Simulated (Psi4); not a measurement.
# UHF/STO-3G run of C2H2FSi (SMILES C#C[SiH]F)

What is the vertical electron affinity of C2H2FSi at UHF/STO-3G? 

The results are computed with Psi4 1.11.

## 1. The system as given

C2H2FSi has 6 atoms, charge 0, and is taken as a doublet. As SMILES, `C#C[SiH]F`. The shape is that of a PBE0-D4/def2-TZVP optimisation.

Bond lengths: C1–C2 1.209 Å, C2–Si3 1.806 Å, Si3–F4 1.599 Å, C1–H5 1.066 Å, Si3–H6 1.485 Å. Angles: C1–C2–Si3 173.2°, C2–Si3–F4 109.8°, C2–C1–H5 179.1°, C2–Si3–H6 111.2°, F4–Si3–H6 108.3°.

## 2. A single-point energy at UHF/STO-3G

job.inp reads:

```
memory 2200 MB

molecule {
  0 2
  C      0.118100    -0.680000    -1.605700
  C      0.120400    -0.213700    -0.490100
  Si     0.338300     0.466700     1.168800
  F     -0.478000    -0.412300     2.226800
  H      0.100300    -1.089200    -2.590300
  H     -0.157100     1.864400     1.244300
  symmetry c1
  no_reorient
  no_com
}

set {
  basis         STO-3G
  reference     uhf
  puream        true
  e_convergence 1e-09
  d_convergence 1e-08
  scf_type      pk
  maxiter       100
}

energy_value, wavefunction = energy("scf", return_wfn=True)
oeprop(wavefunction, "DIPOLE", "WIBERG_LOWDIN_INDICES", "QUADRUPOLE")
```

The run is started by

```bash
$ psi4 -i job.inp -o job.out -n 1
```

job.out:

```text
[...]
  Running in c1 symmetry.
[...]
  Nuclear repulsion =  130.576000701221858
[...]
  Multiplicity = 2
[...]
  Nalpha       = 19
  Nbeta        = 18
[...]
    Number of basis functions: 26
[...]
   @UHF iter   1:  -459.44485193104077   -2.45585e+00   8.36549e-03 ADIIS/DIIS
[...]
   @UHF iter  24:  -459.50461325095318   -2.42153e-11   4.36618e-09 DIIS
[...]
   @S^2 Observed:                9.911925753E-01
[...]
    Orbital Energies [Eh]
    ---------------------
    Alpha Occupied:
       1A    -67.990955     2A    -25.837450     3A    -10.982323
       4A    -10.923136     5A     -5.984327     6A     -4.018801
       7A     -4.004571     8A     -4.003553     9A     -1.444440
      10A     -0.941109    11A     -0.713327    12A     -0.633238
      13A     -0.509058    14A     -0.497836    15A     -0.455114
      16A     -0.401924    17A     -0.357455    18A     -0.340920
      19A     -0.245296
    Alpha Virtual:
      20A      0.363345    21A      0.396407    22A      0.511425
      23A      0.572204    24A      0.599148    25A      0.668121
[...]
  @UHF Final Energy:  -459.50461325095318
   => Energetics <=
    Nuclear Repulsion Energy =            130.5760007012218580
    One-Electron Energy =                -900.0823638395486341
    Two-Electron Energy =                 310.0017498873736486
    Total Energy =                       -459.5046132509531844
  UHF NO Occupations:
  HONO-2 :   17  A 1.9478566
  HONO-1 :   18  A 1.9339058
  HONO-0 :   19  A 1.0000000
  LUNO+0 :   20  A 0.0660942
  LUNO+1 :   21  A 0.0521434
[...]
 Multipole Moments:
 ------------------------------------------------------------------------------------
     Multipole            Electronic (a.u.)      Nuclear  (a.u.)        Total (a.u.)
 ------------------------------------------------------------------------------------
 L = 1.  Multiply by 2.5417464519 to convert [e a0] to [Debye]
 Dipole X            :         -2.9275416            3.4173807            0.4898391
 Dipole Y            :          3.5604505           -3.3332879            0.2271626
 Dipole Z            :        -42.5583409           42.4878463           -0.0704946
 Magnitude           :                                                    0.5445316
 L = 2.  Multiply by 1.3450342976 to convert [e a0^2] to [Debye ang]
 Quadrupole XX       :        -32.5201910           13.7986501          -18.7215408
 Quadrupole XY       :        -10.5050689           10.5193937            0.0143248
[...]
```

Run time: 4.2 s. Hardware: 1 thread of Intel Xeon Platinum 8175M at 2.50GHz (Skylake/Cascade Lake), shared host; peak memory 0.18 GiB.

## 3. The singlet anion: energy and gradient at HF/STO-3G

job.py reads:

```python
import psi4

psi4.set_memory(2200000000)
psi4.set_num_threads(1)
psi4.core.set_output_file('run.log', False)

m = psi4.geometry("""
-1 1
C      0.22317666    -1.28501376    -3.03433324
C      0.22752303    -0.40383447    -0.92615477
Si     0.63929435     0.88193518     2.20871189
F     -0.90328909    -0.77913408     4.20804213
H      0.18953953    -2.05828969    -4.89495758
H     -0.29687597     3.52320539     2.35138622
units au
symmetry c1
no_reorient
no_com
""")

psi4.set_options({
    'reference': 'rhf',
    'puream': True,
    'e_convergence': 1e-09,
    'd_convergence': 1e-08,
    'scf_type': 'pk',
})

energy_value, wavefunction = psi4.gradient('hf/STO-3G', return_wfn=True)
psi4.oeprop(wavefunction, 'DIPOLE', 'LOWDIN_CHARGES', 'WIBERG_LOWDIN_INDICES', title='HF')
print('gradient / Eh bohr^-1')
print(energy_value.np.round(6))
print(f'energy = {wavefunction.energy():.10f} Eh')
```

The run is started by

```bash
$ python job.py
```

run.log:

```text
[...]
  Running in c1 symmetry.
[...]
  Nuclear repulsion =  130.576000817599237
[...]
  Multiplicity = 1
[...]
  Nalpha       = 19
  Nbeta        = 19
[...]
    Number of basis functions: 26
[...]
   @RHF iter   1:  -459.28748447426500   -2.29848e+00   6.78195e-03 DIIS/ADIIS
[...]
   @RHF iter  12:  -459.32663942173645   -1.13687e-12   5.52008e-09 DIIS
[...]
    Orbital Energies [Eh]
    ---------------------
    Doubly Occupied:
       1A    -67.543350     2A    -25.499242     3A    -10.690323
       4A    -10.681263     5A     -5.558814     6A     -3.580781
       7A     -3.579574     8A     -3.578691     9A     -1.147374
      10A     -0.694855    11A     -0.454231    12A     -0.360485
      13A     -0.220441    14A     -0.192649    15A     -0.165931
      16A     -0.120826    17A     -0.103473    18A     -0.087869
      19A      0.150719
[...]
  @RHF Final Energy:  -459.32663942173645
   => Energetics <=
    Nuclear Repulsion Energy =            130.5760008175992368
    One-Electron Energy =                -911.5863725406502454
    Two-Electron Energy =                 321.6837323013145351
    Total Energy =                       -459.3266394217364450
[...]
  -Total Gradient:
     Atom            X                  Y                   Z
    ------   -----------------  -----------------  -----------------
       1       -0.002855934140    -0.024217846431    -0.059296593756
       2        0.047834271013     0.027010690676     0.087330832813
       3       -0.136131365482    -0.047953019065    -0.010283372024
       4        0.061410071318     0.025296514247    -0.024272920989
       5       -0.003397489039    -0.002337091236    -0.006968561420
       6        0.033140446331     0.022200751808     0.013490615375
[...]
 Multipole Moments:
 ------------------------------------------------------------------------------------
     Multipole            Electronic (a.u.)      Nuclear  (a.u.)        Total (a.u.)
 ------------------------------------------------------------------------------------
 L = 1.  Multiply by 2.5417464519 to convert [e a0] to [Debye]
 Dipole X            :         -3.9432039            3.4173808           -0.5258231
 Dipole Y            :          3.0756115           -3.3332879           -0.2576764
 Dipole Z            :        -43.8836708           42.4878462           -1.3958246
 Magnitude           :                                                    1.5136755
[...]
```

Standard output:

```text
gradient / Eh bohr^-1
[[-0.002856 -0.024218 -0.059297]
 [ 0.047834  0.027011  0.087331]
 [-0.136131 -0.047953 -0.010283]
 [ 0.06141   0.025297 -0.024273]
 [-0.003397 -0.002337 -0.006969]
 [ 0.03314   0.022201  0.013491]]
energy = -459.3266394217 Eh
```

It took 4.8 s on 1 thread of Intel Xeon Platinum 8175M at 2.50GHz (Skylake/Cascade Lake), shared host; peak memory 0.18 GiB.

## 4. What came out

Level: UHF/STO-3G.

| quantity | value |
| --- | --- |
| doublet C2H2FSi: total energy | -459.50461 Eh |
| doublet C2H2FSi: dipole moment | 1.38 D |
| doublet C2H2FSi: HOMO energy (highest over α and β) | -6.67 eV |
| doublet C2H2FSi: LUMO energy (lowest over α and β) | 5.52 eV |
| doublet C2H2FSi: ⟨S²⟩ | 0.991 |
| singlet anion: total energy | -459.32664 Eh |
| singlet anion: HOMO energy | 4.10 eV |
| singlet anion: LUMO energy | 16.92 eV |
| singlet anion: HOMO–LUMO gap (to an unbound level, set by the basis) | 12.82 eV |
| singlet anion: largest force on an atom | 7.441 eV/Å |
| vertical electron affinity (to the singlet anion) | -4.843 eV |

What this shows: The anion lies 4.84 eV (467 kJ/mol) above the neutral: the electron isn't bound at this level, and such a value depends on the basis. Without diffuse functions anions come out too high. Hartree–Fock misses the correlation that binds many anions. In a minimal basis such a difference can be off by several eV, whatever the method. ⟨S²⟩ (doublet C2H2FSi) is 0.99 where a pure doublet has 0.75: the reference is spin-contaminated. With no_com the log's rotational constants are taken about the origin, not the centre of mass, so they aren't the molecule's. The HOMO (singlet anion) lies at positive energy, 4.10 eV: the electron is unbound at this level or held by a compact basis; values depend on the basis.
